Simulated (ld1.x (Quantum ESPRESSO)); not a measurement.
**Promethium: generating and testing a TM potential**

Aim: build the potential from the settings below, then test how well it stands in for the atom: other configurations, scattering, ghost states and the plane-wave cutoff that it needs.

Program: ld1.x (Quantum ESPRESSO) 7.5. Reference atom: PBEsol, scalar-relativistic, spherical and spin-unpolarised. All values are calculated.

**1. The atom and the settings**

The settings as typed:

```json
{
  "element": "promethium (Pm, Z = 61)",
  "type": "norm-conserving Troullier–Martins (Kleinman–Bylander form)",
  "frozen core": "[Kr] 4d10",
  "valence charge": "15",
  "reference configuration": "4f5 5s2 5p6 5d0 6s0 6p0 (charge +2)",
  "partial waves": "5p (bound): rc 1.60 bohr; 5d (bound, empty): rc 2.25 bohr; 4f (bound): rc 1.70 bohr; 5s (bound): rc 2.10 bohr",
  "local potential": "the s channel",
  "core correction": "Bessel-smoothed model core inside 1.10 bohr"
}
```

The outer shells as boxes (Hund's rule for the drawing; the calculation is spin-unpolarised):

```
[Kr] core
4d [↑↓][↑↓][↑↓][↑↓][↑↓]
4f [↑ ][↑ ][↑ ][↑ ][↑ ][  ][  ]
5s [↑↓]
5p [↑↓][↑↓][↑↓]
5d [  ][  ][  ][  ][  ]
6s [  ]
6p [  ][  ][  ]
```

The nodes and maxima of the atom's own shells, from an earlier all-electron run, set the scale for the radii.

All-electron outer shells of the reference configuration (PBEsol, scalar-relativistic, ld1.x):

```
shell  level (eV)  outermost node (bohr)  outermost maximum (bohr)
   4p     -249.42                   0.31                      0.58
   4d     -135.67                   0.29                      0.60
   5s      -55.08                   0.70                      1.29
   5p      -35.79                   0.75                      1.46
   4f      -15.22                      –                      0.64
   5d      -13.54                   0.86                      2.04
   6s      -13.42                   1.71                      3.28
   6p       -9.57                   2.01                      4.01
```

**2. The generation run**

Pm.in reads:

```
 &input
   title='Pm', zed=61., rel=1, dft='PBESOL', iswitch=3,
   config='[Xe] 4f5 5d0 6s0 6p0',
   nld=4, rlderiv=2.45, eminld=-6.0, emaxld=5.0, deld=0.02
 /
 &inputp
   pseudotype=2, tm=.true., lloc=0,
   nlcc=.true., new_core_ps=.true., rcore=1.10,
   file_pseudopw='Pm.UPF', file_wfcaegen='ae.wfc', file_wfcncgen='nc.wfc', file_beta='beta', file_chi='chi'
 /
4
5P  2  1   6.00   0.00  1.60  1.60  0.0
5D  3  2   0.00   0.00  2.25  2.25  0.0
4F  4  3   5.00   0.00  1.70  1.70  0.0
5S  1  0   2.00   0.00  2.10  2.10  0.0
 &test
   configts(1)='4f5 5s2 5p6 5d0 6s0 6p0'
 /
```

On the command line:

```console
$ ld1.x < Pm.in > Pm.out
```

What the program wrote to Pm.out (without the banner and most projector matrices):

```text
     Program LD1 v.7.5
     --------------------------- All-electron run ----------------------------

     Pm
     scalar relativistic calculation

     atomic number is 61.00
     dft =PBESOL   lsd =0 sic =0 latt =0  beta=0.20 tr2=1.0E-14
     Exchange-correlation= PBESOL
                           (   1   4  10   8   0   0   0)
     mesh =1259 r(mesh) = 100.89962 a.u. xmin = -7.00 dx = 0.01250
     1 Ry =  13.60569312 eV, c = 137.03599908

     n l     nl                  e(Ry)          e(Ha)          e(eV)
     1 0     1S 1( 2.00)     -3308.7633     -1654.3816    -45018.0177
     2 0     2S 1( 2.00)      -538.7873      -269.3937     -7330.5753
     2 1     2P 1( 6.00)      -481.3056      -240.6528     -6548.4957
     3 0     3S 1( 2.00)      -118.2182       -59.1091     -1608.4403
     3 1     3P 1( 6.00)      -100.1720       -50.0860     -1362.9090
     4 0     4S 1( 2.00)       -24.2536       -12.1268      -329.9865
     4 1     4P 1( 6.00)       -18.3321        -9.1660      -249.4209
     3 2     3D 1(10.00)       -75.4294       -37.7147     -1026.2689
     5 0     5S 1( 2.00)        -4.0485        -2.0243       -55.0828
     5 1     5P 1( 6.00)        -2.6305        -1.3153       -35.7901
     4 2     4D 1(10.00)        -9.9719        -4.9859      -135.6741
     4 3     4F 1( 5.00)        -1.1184        -0.5592       -15.2168
     5 2     5D 1( 0.00)        -0.9955        -0.4977       -13.5442
     6 0     6S 1( 0.00)        -0.9866        -0.4933       -13.4230
     6 1     6P 1( 0.00)        -0.7034        -0.3517        -9.5701

     final scf error:  4.9E-15 reached in  33 iterations

     Etot =  -20032.713119 Ry,  -10016.356560 Ha, -272558.947124 eV

     Ekin =   21366.765847 Ry,   10683.382923 Ha,  290709.659140 eV
     Encl =  -48662.301084 Ry,  -24331.150542 Ha, -662084.335213 eV
     Eh   =    7712.308186 Ry,    3856.154093 Ha,  104931.298454 eV
     Exc  =    -449.486068 Ry,    -224.743034 Ha,   -6115.569505 eV

     normalization and overlap integrals

     s(1S/1S) =  1.000000  <r> =   0.0232  <r2> =    0.0007  r(max) =   0.0148
     s(2S/2S) =  1.000000  <r> =   0.0990  <r2> =    0.0116  r(max) =   0.0843
     s(2P/2P) =  1.000000  <r> =   0.0871  <r2> =    0.0093  r(max) =   0.0673
     s(3S/3S) =  1.000000  <r> =   0.2606  <r2> =    0.0776  r(max) =   0.2379
     s(3P/3P) =  1.000000  <r> =   0.2589  <r2> =    0.0777  r(max) =   0.2350
     s(4S/4S) =  1.000000  <r> =   0.5931  <r2> =    0.3970  r(max) =   0.5497
     s(4P/4P) =  1.000000  <r> =   0.6281  <r2> =    0.4487  r(max) =   0.5779
     s(3D/3D) =  1.000000  <r> =   0.2363  <r2> =    0.0657  r(max) =   0.1924
     s(5S/5S) =  1.000000  <r> =   1.4378  <r2> =    2.3243  r(max) =   1.2861
     s(5P/5P) =  1.000000  <r> =   1.6780  <r2> =    3.1900  r(max) =   1.4574
     s(4D/4D) =  1.000000  <r> =   0.6887  <r2> =    0.5507  r(max) =   0.6000
     s(4F/4F) =  1.000000  <r> =   1.0339  <r2> =    1.4468  r(max) =   0.6387
     s(5D/5D) =  1.000000  <r> =   2.5569  <r2> =    7.6082  r(max) =   2.0424
     s(6S/6S) =  1.000000  <r> =   3.6134  <r2> =   14.5829  r(max) =   3.2842
     s(6P/6P) =  1.000000  <r> =   4.4112  <r2> =   21.7656  r(max) =   4.0113

     ------------------------ End of All-electron run ------------------------

     --------------------- Generating NC pseudopotential ---------------------

      Generating local pot.: lloc=0, matching radius rcloc =   2.1000

      Computing core charge for nlcc:

       r > 1.11 : true rho core
      Core charge pseudized with two Bessel functions
      Integrated core pseudo-charge :  17.59

      Wfc   5P  rcut= 1.591  Using Troullier-Martins method

      Wfc   5D  rcut= 2.257  Using Troullier-Martins method

      Wfc   4F  rcut= 1.715  Using Troullier-Martins method

     ------------------- End of pseudopotential generation -------------------

     [... the all-electron block is printed once more ...]


     Computing logarithmic derivative in   2.44830
     Computing logarithmic derivative in   2.44830
     Computing the partial wave expansion
       no projector for channel:   0
     R is outside the sphere for l=    1 j= 0.00
     R is outside the sphere for l=    2 j= 0.00
     R is outside the sphere for l=    3 j= 0.00

     ---------------------- Testing the pseudopotential ----------------------

     Pm
     scalar relativistic calculation

     atomic number is 61.00   valence charge is 15.00
     dft =PBESOL   lsd =0 sic =0 latt =0  beta=0.20 tr2=1.0E-14
     mesh =1259 r(mesh) = 100.89962 xmin = -7.00 dx = 0.01250

     n l     nl             e AE (Ry)        e PS (Ry)    De AE-PS (Ry)
     4 3     4F   1( 5.00)       -1.11842       -1.11842       -0.00000
     1 0     5S   1( 2.00)       -4.04851       -4.04851        0.00000
     2 1     5P   1( 6.00)       -2.63052       -2.63054        0.00001
     3 2     5D   1( 0.00)       -0.99548       -0.99548       -0.00000
     2 0     6S   1( 0.00)       -0.98657       -1.05247        0.06590  !
     3 1     6P   1( 0.00)       -0.70339       -0.70587        0.00248

     eps = 1.6E-15  iter = 11

     Etot =  -20032.713119 Ry,  -10016.356560 Ha, -272558.947124 eV
     Etotps =  -181.250809 Ry,     -90.625404 Ha,   -2466.042883 eV

     Ekin =     111.133604 Ry,      55.566802 Ha,    1512.049708 eV
     Encl =    -253.358479 Ry,    -126.679240 Ha,   -3447.117717 eV
     Ehrt =     107.255292 Ry,      53.627646 Ha,    1459.282594 eV
     Ecxc =     -68.970919 Ry,     -34.485459 Ha,    -938.397153 eV
     (Ecc =     -47.515079 Ry,     -23.757540 Ha,    -646.475588 eV)
     Epseu=     -77.310307 Ry,     -38.655154 Ha,   -1051.860314 eV

     ---------------------- End of pseudopotential test ----------------------
```

It took 2.1 s on 1 thread of Neoverse-V1, shared host. (Generation and the later configuration tests together.)

All-electron and pseudo partial waves u(r) = r·R(r), from the program's wave files:

| r (bohr) | 5s AE | 5s PS | 4f AE | 4f PS |
| --- | --- | --- | --- | --- |
| 0.113 | 0.0053 | 0.0838 | 0.0768 | 0.0035 |
| 0.225 | 0.3097 | 0.1677 | 0.3676 | 0.0485 |
| 0.338 | -0.2149 | 0.2540 | 0.6776 | 0.2012 |
| 0.450 | -0.5215 | 0.3419 | 0.8803 | 0.4726 |
| 0.563 | -0.4155 | 0.4332 | 0.9716 | 0.7909 |
| 0.675 | -0.0891 | 0.5260 | 0.9824 | 1.0336 |
| 0.788 | 0.2786 | 0.6202 | 0.9469 | 1.1326 |
| 0.900 | 0.5844 | 0.7106 | 0.8887 | 1.0955 |
| 1.013 | 0.8018 | 0.7934 | 0.8209 | 0.9807 |
| 1.125 | 0.9285 | 0.8599 | 0.7524 | 0.8484 |
| 1.238 | 0.9827 | 0.9040 | 0.6856 | 0.7303 |
| 1.350 | 0.9814 | 0.9191 | 0.6236 | 0.6388 |
| 1.463 | 0.9420 | 0.9036 | 0.5659 | 0.5689 |
| 1.575 | 0.8790 | 0.8603 | 0.5135 | 0.5137 |
| 1.688 | 0.8022 | 0.7955 | 0.4655 | 0.4655 |
| 1.800 | 0.7206 | 0.7190 | 0.4223 | 0.4223 |
| 1.913 | 0.6381 | 0.6379 | 0.3830 | 0.3830 |
| 2.025 | 0.5596 | 0.5596 | 0.3476 | 0.3476 |
| 2.138 | 0.4857 | 0.4857 | 0.3154 | 0.3154 |
| 2.250 | 0.4190 | 0.4190 | 0.2865 | 0.2865 |
| 2.363 | 0.3587 | 0.3587 | 0.2600 | 0.2600 |
| 2.475 | 0.3058 | 0.3058 | 0.2363 | 0.2363 |
| 2.588 | 0.2591 | 0.2591 | 0.2146 | 0.2146 |
| 2.700 | 0.2190 | 0.2190 | 0.1951 | 0.1951 |
| 2.813 | 0.1842 | 0.1842 | 0.1774 | 0.1774 |
| 2.925 | 0.1546 | 0.1546 | 0.1614 | 0.1614 |

(Part 1 of 2 ends here.)
